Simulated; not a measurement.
# K: stress in a strained cell

Aim: deform K (z strained by +4 % at fixed volume) and compute stress, forces and field gradients with LAPW, PAW and all-electron datasets made for the crystal.

Computed with an electronic-structure code (DFT PBE, scalar-relativistic, unless a step's input says otherwise).

1 further run of the same task is left out (set aside as unsound or not needed).

## (1) The system as given

Symmetry: P6_3/mmc, No. 194, hexagonal system. The conventional cell has a = 4.714 Å, b = 4.714 Å, c = 7.702 Å, α = 90.00°, β = 90.00°, γ = 120.00°.

Structure file:

```xyz
2
Lattice="4.7140 0.0000 0.0000 -2.3570 4.0825 0.0000 0.0000 0.0000 7.7021" Properties=species:S:1:pos:R:3 pbc="T T T"
K     0.0000    2.7216    1.9255
K     2.3570    1.3608    5.7765
```

Atoms are numbered in the order of the input: K1, K2.

## (2) After the deformation

Space group P6_3/mmc before, P6_3/mmc after.

## (3) LAPW, all electrons

input.yaml reads:

```yaml
crystal:
  lattice:
    - [4.6224717254, 0.0, 0.0]
    - [-2.3112358627, 4.0031779425, 0.0]
    - [0.0, 0.0, 8.0101460313]
  atoms:
    - { symbol: K, position: [0.3333333333, 0.6666666667, 0.25] }
    - { symbol: K, position: [0.6666666667, 0.3333333333, 0.75] }
kpoints:
  mp_grid: { grid: [12, 12, 6] }
scf:
  occupations: { method: fermi_dirac, width: 0.03 }
hamiltonian:
  xc: pbe
  pseudopotentials: { kind: all_electron, lapw: { basis_error: 0.00025 } }
output:
  forces: true
  stress: true
  eigenvalues: true
```

The log of the run (excerpt; [...] marks lines left out):

```text
LAPW: plane waves up to 4.150 Å⁻¹, error target 2.5e-4 eV per atom; small_component_spin mean_spin; K in spheres of 2.311 Å, 9 of its electrons in bands, Dirac shells []
[...]
Pseudopotentials: kind: all_electron
Pseudopotential: K, LAPW, valence charge 9, Koelling and Harmon's equation, gaussian nucleus
Functional definition: PBE
[...]
Crystal: 2 atoms, lattice volume = 148.224 Å³
Basis set: ecut = 65.61396451947672 eV, 149 PW (Γ), exchange–correlation at level 2
Bands: 13, of which v1, the nominal top of the filled ones, is band 9 counted from 1 (8 counted from 0)
Symmetry: 24 space group operations
Space group: P63/mmc (ITA 194), of the structure as read, at distance tolerance 5.3e-5 Å
k-points: 76 of 864
[...]
SCF iter   1: F=—  HF=-32769.228871 eV  |F-HF|=—  |Δ(HF+E_count)|=         —  Δρ=1.22e-3  dr2=4.76e-3  ethr=2.75e-5  ⟨swp⟩=6.6  Hψ=8711  notcnv=0
[...]
SCF iter   7: F=-32769.230570 eV  HF=-32769.230570 eV  |F-HF|=3.21e-8  |Δ(HF+E_count)|=   5.73e-7  Δρ=4.13e-6  dr2=7.15e-8  ethr=4.22e-9  ⟨swp⟩=2.8  Hψ=3374  notcnv=0
[...]
SCF converged after 7 iterations
Free energy (F): -32769.230570 eV
[...]
E sigma→0 (E₀):  -32769.228094 eV
Entropy (-TS):   -0.004953 eV (-2.477 meV/atom)
Fermi energy:    1.903945 eV
[...]
--- Forces (eV/Å), atoms counted from 1 ---
  atom   1  K     -0.00000000     0.00000000     0.00000000
  atom   2  K     -0.00000000    -0.00000000     0.00000000
[...]
--- Stress (GPa, compression-positive) ---
        0.120771      -0.000000       0.000000
        0.000000       0.120771       0.000000
        0.000000       0.000000      -0.239645
  P = ⅓ Tr σ = 0.0006 GPa (0.006 kbar)
--- Band table (eV; the first three rows and the last of 76) ---
  k-point 0: bands = ["-30.2243", "-30.2217", "-13.7310", "-13.6816", "-13.6816", "-13.6764", "-13.6753", "-13.6753", "-0.2383", "2.0487", "2.2817", "5.8001", "6.0827"]
[...]
```

Wall time 7 s (1 thread, shared host).

In short: pressure 0.00 GPa; no gap.

## (4) Frozen-core PAW

input.yaml: that of step 3 with these lines changed.

```diff
@@ -14,3 +14,3 @@
   xc: pbe
-  pseudopotentials: { kind: all_electron, lapw: { basis_error: 0.00025 } }
+  pseudopotentials: { kind: paw }
 output:
@@ -19 +19,2 @@
   eigenvalues: true
+  efg: { contact_densities: true }
```

The log of the run (excerpt; [...] marks lines left out):

```text
[...]
Pseudopotentials: kind: paw
Pseudopotential: K, paw, valence charge 9, recommended cutoff 420 eV (normal)
[... 1 set-up line as earlier in the session ...]
[...]
Crystal: 2 atoms, lattice volume = 148.224 Å³
Basis set: ecut = 420 eV, 2901 PW (Γ), exchange–correlation on 64×64×108 points (8 copies of the dense FFT grid, shifted against one another)
Bands: 13, of which v1, the nominal top of the filled ones, is band 9 counted from 1 (8 counted from 0)
[... 2 set-up lines as earlier in the session ...]
k-points: 76 of 864
[...]
SCF iter   1: F=—  HF=-3075.566287 eV  |F-HF|=—  |Δ(HF+E_count)|=         —  Δρ=3.26e-4  dr2=1.89e-4  ethr=1.77e-3  ⟨swp⟩=6.6  Hψ=6726  notcnv=0
[...]
Fermi energy:    1.726190 eV
[...]
--- Forces (eV/Å), atoms counted from 1 ---
  atom   1  K      0.00000000    -0.00000000     0.00000000
  atom   2  K      0.00000000     0.00000000     0.00000000
[...]
--- Stress (GPa, compression-positive) ---
        0.120649      -0.000000       0.000000
       -0.000000       0.120649       0.000000
        0.000000       0.000000      -0.239772
  P = ⅓ Tr σ = 0.0005 GPa (0.005 kbar)
--- PAW observables at the nuclei: V_zz in 10²¹ V/m², potentials from the cell's mean, atoms counted from 1 ---
  atom   1  K  V_zz =    -0.087568   η = 0.0000   by run symmetry: allowed
            electrostatic potential = -2058.132665 V   contact ρ = 34771.156561 e/Å³
  atom   2  K  V_zz =    -0.087568   η = 0.0000   by run symmetry: allowed
            electrostatic potential = -2058.132665 V   contact ρ = 34771.156561 e/Å³
--- Band table (eV; the first three rows and the last of 76) ---
  k-point 0: bands = ["-30.4018", "-30.3991", "-13.9085", "-13.8591", "-13.8591", "-13.8539", "-13.8528", "-13.8528", "-0.4161", "1.8709", "2.1040", "5.6222", "5.9048"]
[...]
```

Run time: 7.5 s. Hardware: 1 thread, shared host.

This run gives: pressure 0.00 GPa; no gap; Vzz K1 -0.09 (η = 0.00) (10²¹ V/m²).

## (5) All-electron PAW on datasets made for the crystal

input.yaml: that of step 4 with these lines changed.

```diff
@@ -14,3 +14,3 @@
   xc: pbe
-  pseudopotentials: { kind: paw }
+  pseudopotentials: { kind: all_electron, datasets: crystal }
 output:
```

The log of the run (excerpt; [...] marks lines left out):

```text
[...]
[... 1 set-up line as earlier in the session ...]
Pseudopotential: K, paw, valence charge 9, recommended cutoff 180 eV (normal), Koelling and Harmon's equation, gaussian nucleus
[... 1 set-up line as earlier in the session ...]
[...]
Crystal: 2 atoms, lattice volume = 148.224 Å³
Basis set: ecut = 180 eV, 773 PW (Γ), exchange–correlation on 48×48×72 points (8 copies of the dense FFT grid, shifted against one another)
Bands: 13, of which v1, the nominal top of the filled ones, is band 9 counted from 1 (8 counted from 0)
[... 2 set-up lines as earlier in the session ...]
k-points: 76 of 864
[...]
SCF iter   1: F=—  HF=-32769.236935 eV  |F-HF|=—  |Δ(HF+E_count)|=         —  Δρ=3.30e-3  dr2=3.71e-2  ethr=2.02e-4  ⟨swp⟩=11.6  Hψ=7963  notcnv=2
[...]
--- Forces (eV/Å), atoms counted from 1 ---
  atom   1  K      0.00000000    -0.00000000     0.00000000
  atom   2  K      0.00000000     0.00000000     0.00000000
[...]
--- Stress (GPa, compression-positive) ---
        0.120791       0.000000       0.000000
       -0.000000       0.120791       0.000000
        0.000000       0.000000      -0.239685
  P = ⅓ Tr σ = 0.0006 GPa (0.006 kbar)
--- PAW observables at the nuclei: V_zz in 10²¹ V/m², potentials from the cell's mean, atoms counted from 1 ---
  atom   1  K  V_zz =    -0.086409   η = 0.0000   by run symmetry: allowed
            electrostatic potential = -2058.118520 V   contact ρ = 34811.518639 e/Å³
  atom   2  K  V_zz =    -0.086409   η = 0.0000   by run symmetry: allowed
            electrostatic potential = -2058.118520 V   contact ρ = 34811.518639 e/Å³
--- Band table (eV; the first three rows and the last of 76) ---
  k-point 0: bands = ["-30.2242", "-30.2215", "-13.7309", "-13.6815", "-13.6815", "-13.6764", "-13.6752", "-13.6752", "-0.2382", "2.0489", "2.2817"]
[...]
```

It took 13 s on 1 thread, shared host.

Read from it: pressure 0.00 GPa; no gap; Vzz K1 -0.09 (η = 0.00) (10²¹ V/m²).

## (6) Stress and forces compared

Stress (GPa, compression positive):

```csv
method,xx,yy,zz,yz,xz,xy
LAPW,0.12,0.12,-0.24,0.00,0.00,0.00
PAW,0.12,0.12,-0.24,0.00,0.00,0.00
crystal datasets,0.12,0.12,-0.24,0.00,0.00,0.00
```

```
          method  pressure (GPa)  Vzz K1 (10²¹ V/m²)  SCF cycles, all passes   time
            LAPW            0.00                   –                       7    7 s
             PAW            0.00               -0.09                       6  7.5 s
crystal datasets            0.00               -0.09                      10   13 s
```

## (7) Summary of results

```
                                 quantity                                           value
                                 pressure  LAPW 0.00, PAW 0.00, crystal datasets 0.00 GPa
largest shear or deviatoric stress (LAPW)                                        0.24 GPa
```

**Reading.** The largest part of the stress beyond the pressure is 0.24 GPa in size, in the zz component; the atoms are carried along and not relaxed. No run of the undeformed cell stands beside it, so the pressure holds what the given cell had before the change. PAW: stress within 0.01 GPa of LAPW. Crystal datasets: stress within 0.01 GPa of LAPW.
